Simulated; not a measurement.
# NiGe: magnetic order and moments, part 2 of 2

The task, for NiGe: relax the cell, then find which magnetic order is lowest, then follow the energy without spin against volume.

DFT PBE, scalar-relativistic, plane waves, PAW. Earlier steps stand in the parts before.

## Step 4: Relaxing cell and atoms

Input file input.yaml:

```yaml
crystal:
  lattice:
    - [0.0, 2.6631066089, 2.6631066089]
    - [2.6631066089, 0.0, 2.6631066089]
    - [2.6631066089, 2.6631066089, 0.0]
  atoms:
    - { symbol: Ni, position: [0.0, 0.0, 0.0] }
    - { symbol: Ge, position: [0.25, 0.25, 0.25] }
basis:
  ecutwfc: 420
kpoints:
  mp_grid: { grid: [14, 14, 14] }
hamiltonian:
  xc: pbe
scf:
  occupations: { method: gaussian, width: 0.1 }
output:
  forces: true
  stress: true
  eigenvalues: true
  write_density: true
  write_potential: true
  elf: true
  volumetric_format: npy
relax:
  adjacent_minimum: "off"
  f_tol: 0.01
  max_steps: 80
  cell: { stress_tol: 0.05 }
```

Command:

```console
$ dft run input.yaml --threads 1 --pin off --max-ram 2560MiB --backend cpu --events-out ev --progress --plain --runs-dir out
```

The log of the run, shortened:

```text
Warning: RAYON_NUM_THREADS=1 ignored (pool sized by the plan → 1); use --threads N
[...]
Pseudopotentials: kind: paw
Pseudopotential: Ni, paw, valence charge 18, recommended cutoff 420 eV (normal), Ni.paw
Pseudopotential: Ge, paw, valence charge 14, recommended cutoff 420 eV (normal), Ge.paw
Functional definition: PBE
[...]
Crystal: 2 atoms, lattice volume = 37.774 Å³
[...]
--- Relaxed structure (1 steps of the walk, 1 accepted, 1 SCFs on fresh bases) ---
  F+E_penalty+E_count = -10134.16197487 eV   max|allowed force component| = 7.888e-17 eV/Å   (the final SCF, on the basis selected at the relaxed cell)
  cell:  # Å, volume = 37.7742 Å³
    - [0.0, 2.6631066089, 2.6631066089]
    - [2.6631066089, 0.0, 2.6631066089]
    - [2.6631066089, 2.6631066089, 0.0]
  atoms:
    - { symbol: Ni, position: [0.0, 0.0, 0.0] }
    - { symbol: Ge, position: [0.24999999999999997, 0.24999999999999997, 0.24999999999999997] }
```

Wall time 5.7 s (1 thread of AMD EPYC 9R45 (Zen 5), shared host); peak memory 0.47 GiB.

The steps of the relaxation:

| step | E - E(step 1) (eV/cell) | largest force component (eV/Å) | pressure (GPa) | volume (Å³) |
| --- | --- | --- | --- | --- |
| 1 | 0.0000 | 0.0000 | 0.05 | 37.77 |
| 2 | 0.0000 | 0.0000 | 0.05 | 37.77 |

Step 1 is the start. Step 2 repeats the geometry before it on a plane-wave basis chosen anew for that cell, so its energy need not be comparable with the rows above.

Lengths and angles in the start's conventional setting:

|  | before | after | change |
| --- | --- | --- | --- |
| a (Å) | 5.326 | 5.326 | 0.0 % |
| b (Å) | 5.326 | 5.326 | 0.0 % |
| c (Å) | 5.326 | 5.326 | 0.0 % |
| volume (Å³/atom) | 18.89 | 18.89 | 0.0 % |
| shortest distance (Å) | 2.306 | 2.306 | 0.0 % |
| space group (0.01 Å) | F-43m | F-43m | same |

The run keeps the 24 symmetry operations of the start, so it could not have lowered the symmetry.

The maps below are laid out on this run's own conventional cell (a, b, c = 5.326, 5.326, 5.326 Å).

Density in a lattice plane of the grid's cell (edges 5.33 and 5.33 Å, at 0.000 of the third edge), which holds Ni.

Values in e/Å³, 12 rows by 12 columns:
```
12.84  3.59  0.44  0.16  0.09  0.05  0.04  0.05  0.08  0.16  0.44  3.60
 0.73  0.44  0.25  0.17  0.12  0.09  0.07  0.08  0.12  0.17  0.24  0.44
 0.16  0.16  0.17  0.17  0.17  0.16  0.14  0.16  0.17  0.17  0.17  0.16
 0.07  0.08  0.12  0.17  0.25  0.44  0.72  0.44  0.24  0.17  0.12  0.08
 0.04  0.05  0.08  0.16  0.44  3.59 12.83  3.60  0.44  0.16  0.08  0.05
 0.03  0.04  0.07  0.16  0.73 12.84 60.78 12.83  0.72  0.14  0.07  0.04
 0.04  0.05  0.08  0.16  0.44  3.60 12.84  3.59  0.44  0.16  0.09  0.05
 0.07  0.08  0.12  0.17  0.24  0.44  0.73  0.44  0.25  0.17  0.12  0.09
 0.14  0.16  0.17  0.17  0.17  0.16  0.16  0.16  0.17  0.17  0.17  0.16
 0.72  0.44  0.24  0.17  0.12  0.08  0.07  0.08  0.12  0.17  0.25  0.44
12.83  3.60  0.44  0.16  0.08  0.05  0.04  0.05  0.08  0.16  0.44  3.59
60.78 12.83  0.72  0.14  0.07  0.04  0.03  0.04  0.07  0.16  0.73 12.84
```
Columns run along the first of these edges and rows up along the second, over one cell in 12 and 12 even steps from the bottom left corner. Atoms in the plane (fractional): Ni at (0.00, 0.00), Ni at (0.50, 0.50).

ELF in the same plane.

Values, 12 rows by 12 columns:
```
0.42 0.29 0.20 0.28 0.20 0.09 0.05 0.09 0.20 0.28 0.20 0.29
0.21 0.20 0.32 0.40 0.32 0.20 0.15 0.20 0.32 0.40 0.32 0.20
0.22 0.28 0.40 0.44 0.40 0.28 0.22 0.28 0.40 0.44 0.40 0.28
0.15 0.20 0.32 0.40 0.32 0.20 0.21 0.20 0.32 0.40 0.32 0.20
0.05 0.09 0.20 0.28 0.20 0.29 0.42 0.29 0.20 0.28 0.20 0.09
0.03 0.05 0.15 0.22 0.21 0.42 0.74 0.42 0.21 0.22 0.15 0.05
0.05 0.09 0.20 0.28 0.20 0.29 0.42 0.29 0.20 0.28 0.20 0.09
0.15 0.20 0.32 0.40 0.32 0.20 0.21 0.20 0.32 0.40 0.32 0.20
0.22 0.28 0.40 0.44 0.40 0.28 0.22 0.28 0.40 0.44 0.40 0.28
0.21 0.20 0.32 0.40 0.32 0.20 0.15 0.20 0.32 0.40 0.32 0.20
0.42 0.29 0.20 0.28 0.20 0.09 0.05 0.09 0.20 0.28 0.20 0.29
0.74 0.42 0.21 0.22 0.15 0.05 0.03 0.05 0.15 0.22 0.21 0.42
```
Columns run along the first of these edges and rows up along the second, over one cell in 12 and 12 even steps from the bottom left corner. Atoms in the plane (fractional): Ni at (0.00, 0.00), Ni at (0.50, 0.50).

Both are smooth fields of the valence electrons: close to the nuclei they are not physical.

The highest ELF values outside the cores: 0.50 beside Ge, off the lines to its neighbours, 1.1 Å from Ge.

## Step 5: Start: large parallel starting moments

Input file input.yaml:

```yaml
crystal:
  lattice:
    - [0.0, 2.6631066089, 2.6631066089]
    - [2.6631066089, 0.0, 2.6631066089]
    - [2.6631066089, 2.6631066089, 0.0]
  atoms:
    - { symbol: Ni, position: [0.0, 0.0, 0.0], spin: 2.5 }
    - { symbol: Ge, position: [0.25, 0.25, 0.25] }
basis:
  ecutwfc: 420
kpoints:
  mp_grid: { grid: [14, 14, 14] }
hamiltonian:
  xc: pbe
scf:
  occupations: { method: gaussian, width: 0.1 }
  lower_state_search: "off"
output:
  forces: true
  stress: true
  eigenvalues: true
  populations: true
magnetization:
  spin_polarized: true
```

Command:

```console
$ dft run input.yaml --threads 1 --pin off --max-ram 2560MiB --backend cpu --events-out ev --progress --plain --runs-dir out
```

The log of the run, shortened:

```text
Warning: RAYON_NUM_THREADS=1 ignored (pool sized by the plan → 1); use --threads N
[...]
[... 4 set-up lines as earlier in the session ...]
[...]
Crystal: 2 atoms, lattice volume = 37.774 Å³
Basis set: ecut = 420 eV, 725 PW (Γ), exchange–correlation on 54×54×54 points (8 copies of the dense FFT grid, shifted against one another)
[...]
WARN: the starting moments were not kept: the SCF closed with an absolute magnetisation of 3.0e-6 μB, where they sum to 2.5 μB in size (1 site). That is at most 0.1 of that sum. Measured as dr2_m measures the in/out step, that magnetisation stands 8.9e-12 eV from none, at or under the [...]
Fermi energy:    9.487955 eV
[...]
--- Forces (eV/Å), atoms counted from 1 ---
  atom   1  Ni    -0.00000000     0.00000000     0.00000000
  atom   2  Ge    -0.00000000     0.00000000    -0.00000000
[...]
--- Stress (GPa, compression-positive) ---
        0.047043      -0.000000       0.000000
        0.000000       0.047043      -0.000000
        0.000000      -0.000000       0.047043
  P = ⅓ Tr σ = 0.0470 GPa (0.470 kbar)
--- Band table (eV; the first three rows and the last of 208) ---
[... band rows left out ...]
[...]
--- Löwdin populations: 2 sites ---
  site symbol       q [e]    m [muB]
     0     Ni     17.5844    -0.0000
     1     Ge     14.2648     0.0000
  spilling = 0.004715 (of n_electrons = 32.000000)
```

It took 10 s on 1 thread of AMD EPYC 9R45 (Zen 5), shared host; peak memory 0.49 GiB.

Result: -5067.0797 eV/atom at zero smearing, pressure 0.05 GPa and no gap on the mesh. The moments have vanished. The log warns that the starting moments were lost.

## Step 6: Start: antiferromagnetic, doubled cell, propagation vector (0, 0, 1/2)

Input file input.yaml:

```yaml
crystal:
  lattice:
    - [0.0, 2.6631066089, 2.6631066089]
    - [2.6631066089, 0.0, 2.6631066089]
    - [5.3262132178, 5.3262132178, 0.0]
  atoms:
    - { symbol: Ni, position: [0.0, 0.0, 0.0], spin: 1.0 }
    - { symbol: Ge, position: [0.25, 0.25, 0.125] }
    - { symbol: Ni, position: [0.0, 0.0, 0.5], spin: -1.0 }
    - { symbol: Ge, position: [0.25, 0.25, 0.625] }
basis:
  ecutwfc: 420
kpoints:
  mp_grid: { grid: [14, 14, 7] }
hamiltonian:
  xc: pbe
scf:
  occupations: { method: gaussian, width: 0.1 }
  lower_state_search: "off"
output:
  forces: true
  stress: true
  eigenvalues: true
  populations: true
magnetization:
  spin_polarized: true
```

Command:

```console
$ dft run input.yaml --threads 1 --pin off --max-ram 2560MiB --backend cpu --events-out ev --progress --plain --runs-dir out
```

The log of the run, shortened:

```text
Warning: RAYON_NUM_THREADS=1 ignored (pool sized by the plan → 1); use --threads N
[...]
[... 4 set-up lines as earlier in the session ...]
[...]
Crystal: 4 atoms, lattice volume = 75.548 Å³
Basis set: ecut = 420 eV, 1479 PW (Γ), exchange–correlation on 54×54×108 points (8 copies of the dense FFT grid, shifted against one another)
[...]
WARN: the starting moments were not kept: the SCF closed with an absolute magnetisation of 9.7e-6 μB, where they sum to 2 μB in size (2 sites). That is at most 0.1 of that sum. Measured as dr2_m measures the in/out step, that magnetisation stands 2.5e-11 eV from none, at or under the [...]
  atom   2  Ge     0.00000002     0.00000002    -0.00000002
  atom   3  Ni    -0.00000011    -0.00000011     0.00000011
  atom   4  Ge     0.00000002     0.00000002    -0.00000002
[...]
--- Stress (GPa, compression-positive) ---
        0.046940       0.000000      -0.000000
        0.000000       0.046940      -0.000000
       -0.000000      -0.000000       0.046940
  P = ⅓ Tr σ = 0.0469 GPa (0.469 kbar)
--- Band table (eV; the first three rows and the last of 288) ---
[...]
--- Löwdin populations: 4 sites ---
  site symbol       q [e]    m [muB]
     0     Ni     17.5844    -0.0000
     1     Ge     14.2648     0.0000
     2     Ni     17.5844     0.0000
     3     Ge     14.2648    -0.0000
  spilling = 0.004715 (of n_electrons = 64.000000)
```

Wall time 27 s (1 thread of AMD EPYC 9R45 (Zen 5), shared host); peak memory 0.75 GiB.

Result: -5067.0797 eV/atom at zero smearing, pressure 0.05 GPa and no gap on the mesh. The moments have vanished. The log warns that the starting moments were lost.

## Step 7: The magnetic starts in order of energy

All runs keep the base geometry. A propagation vector, in units of the reciprocal vectors, doubles the cell. Energies are extrapolated to zero smearing. Site moments are spin moments in atom-centred spheres that scale with the neighbour distance.

| start | ends | energy above the lowest (meV/atom) | site moments (μB) | gap on the mesh (eV) | pressure (GPa) | CPU time |
| --- | --- | --- | --- | --- | --- | --- |
| no spin | non-magnetic (imposed) | 0.00 | none | metal | 0.0 | 5.7 s |
| large parallel starting moments | non-magnetic | 0.00 | none over 0.05 | metal | 0.0 | 10 s |
| antiferromagnetic, doubled cell, propagation vector (0, 0, 1/2) | non-magnetic | 0.00 | none over 0.05 | metal | 0.0 | 27 s |

## Step 8: V/V0 = 1.06, start: no spin polarisation

Input file input.yaml:

```yaml
crystal:
  lattice:
    - [0.0, 2.7153376459, 2.7153376459]
    - [2.7153376459, 0.0, 2.7153376459]
    - [2.7153376459, 2.7153376459, 0.0]
  atoms:
    - { symbol: Ni, position: [0.0, 0.0, 0.0] }
    - { symbol: Ge, position: [0.25, 0.25, 0.25] }
basis:
  ecutwfc: 420
kpoints:
  mp_grid: { grid: [14, 14, 14] }
hamiltonian:
  xc: pbe
scf:
  occupations: { method: gaussian, width: 0.1 }
  lower_state_search: "off"
output:
  forces: true
  stress: true
  eigenvalues: true
```

Command:

```console
$ dft run input.yaml --threads 1 --pin off --max-ram 2560MiB --backend cpu --events-out ev --progress --plain --runs-dir out
```

The log of the run, shortened:

```text
Warning: RAYON_NUM_THREADS=1 ignored (pool sized by the plan → 1); use --threads N
[...]
[... 4 set-up lines as earlier in the session ...]
[...]
Crystal: 2 atoms, lattice volume = 40.041 Å³
[...]
--- Stress (GPa, compression-positive) ---
       -4.261720       0.000000       0.000000
        0.000000      -4.261720      -0.000000
        0.000000      -0.000000      -4.261720
  P = ⅓ Tr σ = -4.2617 GPa (-42.617 kbar)
--- Band table (eV; the first three rows and the last of 104) ---
  k-point 0: bands = ["-94.2945", "-54.7094", "-54.7094", "-54.7094", "-15.5121", "-15.5121", "-15.5121", "-15.4900", "-15.4900", "-1.4642", "6.2009", "6.2009", "6.2009", "7.1530", "7.1530", "13.3906", "13.3906", "13.3906", "14.9346", "16.2874"]
[...]
```

Run time: 2.3 s. Hardware: 1 thread of AMD EPYC 9R45 (Zen 5), shared host; peak memory 0.45 GiB.

This run gives -5067.0639 eV/atom at zero smearing, pressure -4.26 GPa and no gap on the mesh.

## Step 9: V/V0 = 1.12, start: no spin polarisation

input.yaml: that of step 8 with these lines changed.

```diff
@@ -2,5 +2,5 @@
   lattice:
-    - [0.0, 2.7153376459, 2.7153376459]
-    - [2.7153376459, 0.0, 2.7153376459]
-    - [2.7153376459, 2.7153376459, 0.0]
+    - [0.0, 2.7656330719, 2.7656330719]
+    - [2.7656330719, 0.0, 2.7656330719]
+    - [2.7656330719, 2.7656330719, 0.0]
   atoms:
```

Command:

```console
$ dft run input.yaml --threads 1 --pin off --max-ram 2560MiB --backend cpu --events-out ev --progress --plain --runs-dir out
```

The log of the run, shortened:

```text
Warning: RAYON_NUM_THREADS=1 ignored (pool sized by the plan → 1); use --threads N
[...]
[... 4 set-up lines as earlier in the session ...]
[...]
Crystal: 2 atoms, lattice volume = 42.307 Å³
[...]
--- Stress (GPa, compression-positive) ---
       -7.310634      -0.000000       0.000000
       -0.000000      -7.310634      -0.000000
        0.000000      -0.000000      -7.310634
  P = ⅓ Tr σ = -7.3106 GPa (-73.106 kbar)
--- Band table (eV; the first three rows and the last of 104) ---
  k-point 0: bands = ["-94.9049", "-55.3185", "-55.3185", "-55.3185", "-16.2265", "-16.2265", "-16.2265", "-16.2077", "-16.2077", "-1.8895", "5.6552", "5.6552", "5.6552", "6.5576", "6.5576", "12.4012", "12.4012", "12.4012", "13.7659", "15.3855"]
[...]
```

It took 2.3 s on 1 thread of AMD EPYC 9R45 (Zen 5), shared host; peak memory 0.46 GiB.

Read-out: -5067.0222 eV/atom at zero smearing, pressure -7.31 GPa and no gap on the mesh.

## Step 10: V/V0 = 1.2, start: no spin polarisation

input.yaml: that of step 9 with these lines changed.

```diff
@@ -2,5 +2,5 @@
   lattice:
-    - [0.0, 2.7656330719, 2.7656330719]
-    - [2.7656330719, 0.0, 2.7656330719]
-    - [2.7656330719, 2.7656330719, 0.0]
+    - [0.0, 2.8299730586, 2.8299730586]
+    - [2.8299730586, 0.0, 2.8299730586]
+    - [2.8299730586, 2.8299730586, 0.0]
   atoms:
```

Command:

```console
$ dft run input.yaml --threads 1 --pin off --max-ram 2560MiB --backend cpu --events-out ev --progress --plain --runs-dir out
```

The log of the run, shortened:

```text
Warning: RAYON_NUM_THREADS=1 ignored (pool sized by the plan → 1); use --threads N
[...]
[... 4 set-up lines as earlier in the session ...]
[...]
Crystal: 2 atoms, lattice volume = 45.329 Å³
[...]
--- Stress (GPa, compression-positive) ---
       -9.996560       0.000000       0.000000
        0.000000      -9.996560      -0.000000
        0.000000      -0.000000      -9.996560
  P = ⅓ Tr σ = -9.9966 GPa (-99.966 kbar)
--- Band table (eV; the first three rows and the last of 104) ---
  k-point 0: bands = ["-95.6196", "-56.0326", "-56.0326", "-56.0326", "-17.0766", "-17.0766", "-17.0766", "-17.0615", "-17.0615", "-2.3923", "5.0145", "5.0145", "5.0145", "5.8580", "5.8580", "11.2395", "11.2395", "11.2395", "12.3737", "14.3249"]
[...]
```

Wall time 2.5 s (1 thread of AMD EPYC 9R45 (Zen 5), shared host); peak memory 0.46 GiB.

This run gives -5066.9393 eV/atom at zero smearing, pressure -10.00 GPa and no gap on the mesh.

## Step 11: V/V0 = 1.3, start: no spin polarisation

input.yaml: that of step 10 with these lines changed.

```diff
@@ -2,5 +2,5 @@
   lattice:
-    - [0.0, 2.8299730586, 2.8299730586]
-    - [2.8299730586, 0.0, 2.8299730586]
-    - [2.8299730586, 2.8299730586, 0.0]
+    - [0.0, 2.9064955998, 2.9064955998]
+    - [2.9064955998, 0.0, 2.9064955998]
+    - [2.9064955998, 2.9064955998, 0.0]
   atoms:
```

Command:

```console
$ dft run input.yaml --threads 1 --pin off --max-ram 2560MiB --backend cpu --events-out ev --progress --plain --runs-dir out
```

The log of the run, shortened:

```text
Warning: RAYON_NUM_THREADS=1 ignored (pool sized by the plan → 1); use --threads N
[...]
[... 4 set-up lines as earlier in the session ...]
[...]
Crystal: 2 atoms, lattice volume = 49.107 Å³
[...]
--- Stress (GPa, compression-positive) ---
      -11.868816      -0.000000       0.000000
       -0.000000     -11.868816      -0.000000
        0.000000      -0.000000     -11.868816
  P = ⅓ Tr σ = -11.8688 GPa (-118.688 kbar)
--- Band table (eV; the first three rows and the last of 104) ---
  k-point 0: bands = ["-96.3833", "-56.7965", "-56.7965", "-56.7965", "-18.0020", "-18.0020", "-18.0020", "-17.9904", "-17.9904", "-2.9375", "4.3277", "4.3277", "4.3277", "5.1068", "5.1068", "9.9932", "9.9932", "9.9932", "10.8590", "13.1821"]
[...]
```

It took 2.8 s on 1 thread of AMD EPYC 9R45 (Zen 5), shared host; peak memory 0.47 GiB.

This run gives -5066.8088 eV/atom at zero smearing, pressure -11.87 GPa and no gap on the mesh.

## Step 12: The sweep of the volume side by side

The cell is scaled evenly at fixed fractional positions; V0 is the volume of the base cell. Start: no spin polarisation.

| V/V0 | energy above the lowest (meV/atom) | pressure (GPa) |
| --- | --- | --- |
| 1.06 | 0.00 | -4.3 |
| 1.12 | 41.7 | -7.3 |
| 1.20 | 125 | -10.0 |
| 1.30 | 255 | -11.9 |

## Step 13: Results

The summary covers parts 1 to 2. Changes of volume or cell count from the first structure of part 1.

| quantity | value |
| --- | --- |
| relaxed cell (conventional) | a = 5.326 Å, b = 5.326 Å, c = 5.326 Å, α = 90.00°, β = 90.00°, γ = 90.00° |
| space group (0.01 Å) | F-43m (No. 216) |
| volume | 18.89 Å³/atom |
| formation energy (elements from runs with the same settings, not shown) | +0.27 eV/atom |
| magnetic state | non-magnetic from all starts in the table |
| lowest point, start “no spin polarisation” | V/V0 = 1.06 |

**Reading.** The cell grew by 15.6 % in volume on relaxing. No start in the table keeps a moment. For the start “no spin polarisation” the lowest point lies at V/V0 = 1.06, the smallest volume tried; all points are expanded cells, and the minimum lies below them. 
